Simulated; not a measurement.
**CH5ISiTe: energies of removing a hydrogen**

Wanted for CH5ISiTe: energies of removing a hydrogen.

All numbers are computed with an electronic-structure code through its Python package. Level of theory: r2SCAN/def2-SVPD.

## Step 1: The system

Bond lengths: Te1–C2 2.076 Å, C2–Si3 1.880 Å, Si3–I4 2.523 Å, Te1–H5 1.755 Å, C2–H6 1.115 Å, C2–H7 1.119 Å, Si3–H8 1.410 Å, Si3–H9 1.411 Å. Angles: Te1–C2–Si3 109.1°, Te1–C2–H6 108.3°, Te1–C2–H7 110.1°, Si3–C2–H6 110.8°, Si3–C2–H7 110.7°, H6–C2–H7 107.9°, C2–Te1–H5 92.6°, C2–Si3–I4 106.6°, C2–Si3–H8 108.8°, C2–Si3–H9 108.7°, I4–Si3–H8 110.7°, I4–Si3–H9 109.5°, H8–Si3–H9 112.4°.

No structure file is read: the coordinates are typed or built in the script.

## Step 2: The script

ch5isite.py

```python
"""X-H bond energies and deprotonation of CH5ISiTe without relaxation."""

import dft as az


def energy_of(molecule, charge=0, unpaired=0):
    calc = molecule.calculation().basis(gaussian="def2-SVPD").functional("r2SCAN")
    if charge:
        calc = calc.charge(charge)
    if unpaired:
        calc = calc.spin("collinear", total=unpaired)
    return calc.run(threads=1).report["free_energy_ev"]

GEOMETRY = """
Te   -0.73160    2.19400    0.09270
C     0.49000    0.56860    0.51210
Si   -0.34470   -1.00080   -0.09990
I     1.23090   -2.90290    0.41470
H    -0.61990    1.93170   -1.63940
H     1.46760    0.72270   -0.00160
H     0.68540    0.50910    1.61200
H    -1.56420   -1.16520    0.58820
H    -0.52490   -0.90360   -1.49590
"""

def without(molecule, index):
    rest = az.Crystal.molecule()
    for i, site in enumerate(molecule.cartesian_sites):
        if i != index:
            rest = rest.atom(site.symbol, site.position_ang)
    return rest

ch5isite = az.Crystal.molecule()
for line in GEOMETRY.strip().splitlines():
    symbol, *xyz = line.split()
    ch5isite = ch5isite.atom(symbol, [float(v) for v in xyz])

whole = energy_of(ch5isite, 0)
hydrogen = energy_of(az.Crystal.molecule().atom("H", (0, 0, 0)), 0, 1)
print(f"E(molecule) = {whole:.5f} eV, E(H) = {hydrogen:.5f} eV")
for index in [4, 6, 8]:
    radical = energy_of(without(ch5isite, index), 0, 1)
    print(f"H{index}: homolysis {23.060548 * (radical + hydrogen - whole):.1f} kcal/mol")
    anion = energy_of(without(ch5isite, index), -1)
    print(f"H{index}: loss of a proton {23.060548 * (anion - whole):.1f} kcal/mol")
```

## Step 3: What the engine is handed

The package turns the script's settings into the engine's input (first run):

```yaml
crystal:
  periodic: [false, false, false]
  atoms:
    - { symbol: Te, position_ang: [-0.7316, 2.194, 0.0927] }
    - { symbol: C, position_ang: [0.49, 0.5686, 0.5121] }
    - { symbol: Si, position_ang: [-0.3447, -1.0008, -0.0999] }
    - { symbol: I, position_ang: [1.2309, -2.9029, 0.4147] }
    - { symbol: H, position_ang: [-0.6199, 1.9317, -1.6394] }
    - { symbol: H, position_ang: [1.4676, 0.7227, -0.0016] }
    - { symbol: H, position_ang: [0.6854, 0.5091, 1.612] }
    - { symbol: H, position_ang: [-1.5642, -1.1652, 0.5882] }
    - { symbol: H, position_ang: [-0.5249, -0.9036, -1.4959] }
basis:
  gaussian:
    orbitals: def2-SVPD
hamiltonian:
  xc: r2scan
```

## Step 4: The run

Command:

```sh
> python ch5isite.py
```

Standard output:

```text
E(molecule) = -24392.17857 eV, E(H) = -13.58417 eV
H4: homolysis 69.5 kcal/mol
H4: loss of a proton 325.4 kcal/mol
H6: homolysis 110.0 kcal/mol
H6: loss of a proton 373.6 kcal/mol
H8: homolysis 88.6 kcal/mol
H8: loss of a proton 368.3 kcal/mol
```

Wall time 5.2 min (1 thread of Arm Neoverse V1, shared host); peak memory 0.56 GiB.

## Step 5: Inputs of later runs

The engine's inputs for some of the other runs:

Run 3, against run 1:

```diff
@@ -8 +7,0 @@
-    - { symbol: H, position_ang: [-0.6199, 1.9317, -1.6394] }
@@ -17,0 +17,3 @@
+magnetization:
+  spin_polarized: true
+  initial_magnetization: 1.0
```

Run 4, against run 1:

```diff
@@ -8 +7,0 @@
-    - { symbol: H, position_ang: [-0.6199, 1.9317, -1.6394] }
@@ -17,0 +17 @@
+total_charge: -1.0
```

Run 6, against run 1:

```diff
@@ -10 +9,0 @@
-    - { symbol: H, position_ang: [0.6854, 0.5091, 1.612] }
@@ -17,0 +17 @@
+total_charge: -1.0
```

## Step 6: What the script built

Run 8 starts from these 8 atoms:

```xyz
8

Te   -0.732    2.194    0.093
C     0.490    0.569    0.512
Si   -0.345   -1.001   -0.100
I     1.231   -2.903    0.415
H    -0.620    1.932   -1.639
H     1.468    0.723   -0.002
H     0.685    0.509    1.612
H    -1.564   -1.165    0.588
```

Lines on the test bed's own set-up are left out of the output.

## Step 7: The runs side by side

From the records of these 8 runs:

```csv
run,system,unpaired or total moment,energy (eV),<S²>,SCF cycles,CPU time (s)
1,CH5ISiTe,not set,-24392.1786,0.00,18,16
2,H,1,-13.5842,0.75,5,0.29
3,CH4ISiTe,1,-24375.5787,0.75,91,190
4,"CH4ISiTe, charge -1",not set,-24378.0672,0.00,18,14
5,CH4ISiTe,1,-24373.8265,0.76,29,35
6,"CH4ISiTe, charge -1",not set,-24375.9764,0.00,19,14
7,CH4ISiTe,1,-24374.7509,0.75,17,26
8,"CH4ISiTe, charge -1",not set,-24376.2093,0.00,24,18
```

Totals carry meaning only in balanced differences at one level of theory.

## Step 8: Summary of results

| quantity | value |
| --- | --- |
| weakest bond to hydrogen among those tried (homolysis) | H4 (counted from 0), 69.5 kcal/mol |
| easiest loss of a proton among those tried | H4, 325.4 kcal/mol |
| runs compared | 8 |

The fragments aren't relaxed and zero-point energy is left out, so these aren't bond dissociation enthalpies. Losing a bare proton in the gas phase costs far more than homolysis, as charges must be parted. All 8 runs converged (5 to 91 cycles). What to keep in mind:
- The geometry is a force-field or estimated start, not a minimum of this method, and the basis set is short of its limit. All parts are taken at fixed geometry, without zero-point energy.
- def2 sets replace the cores of elements past krypton by effective core potentials.
- The spin-orbit lowering of heavy atoms is left out.
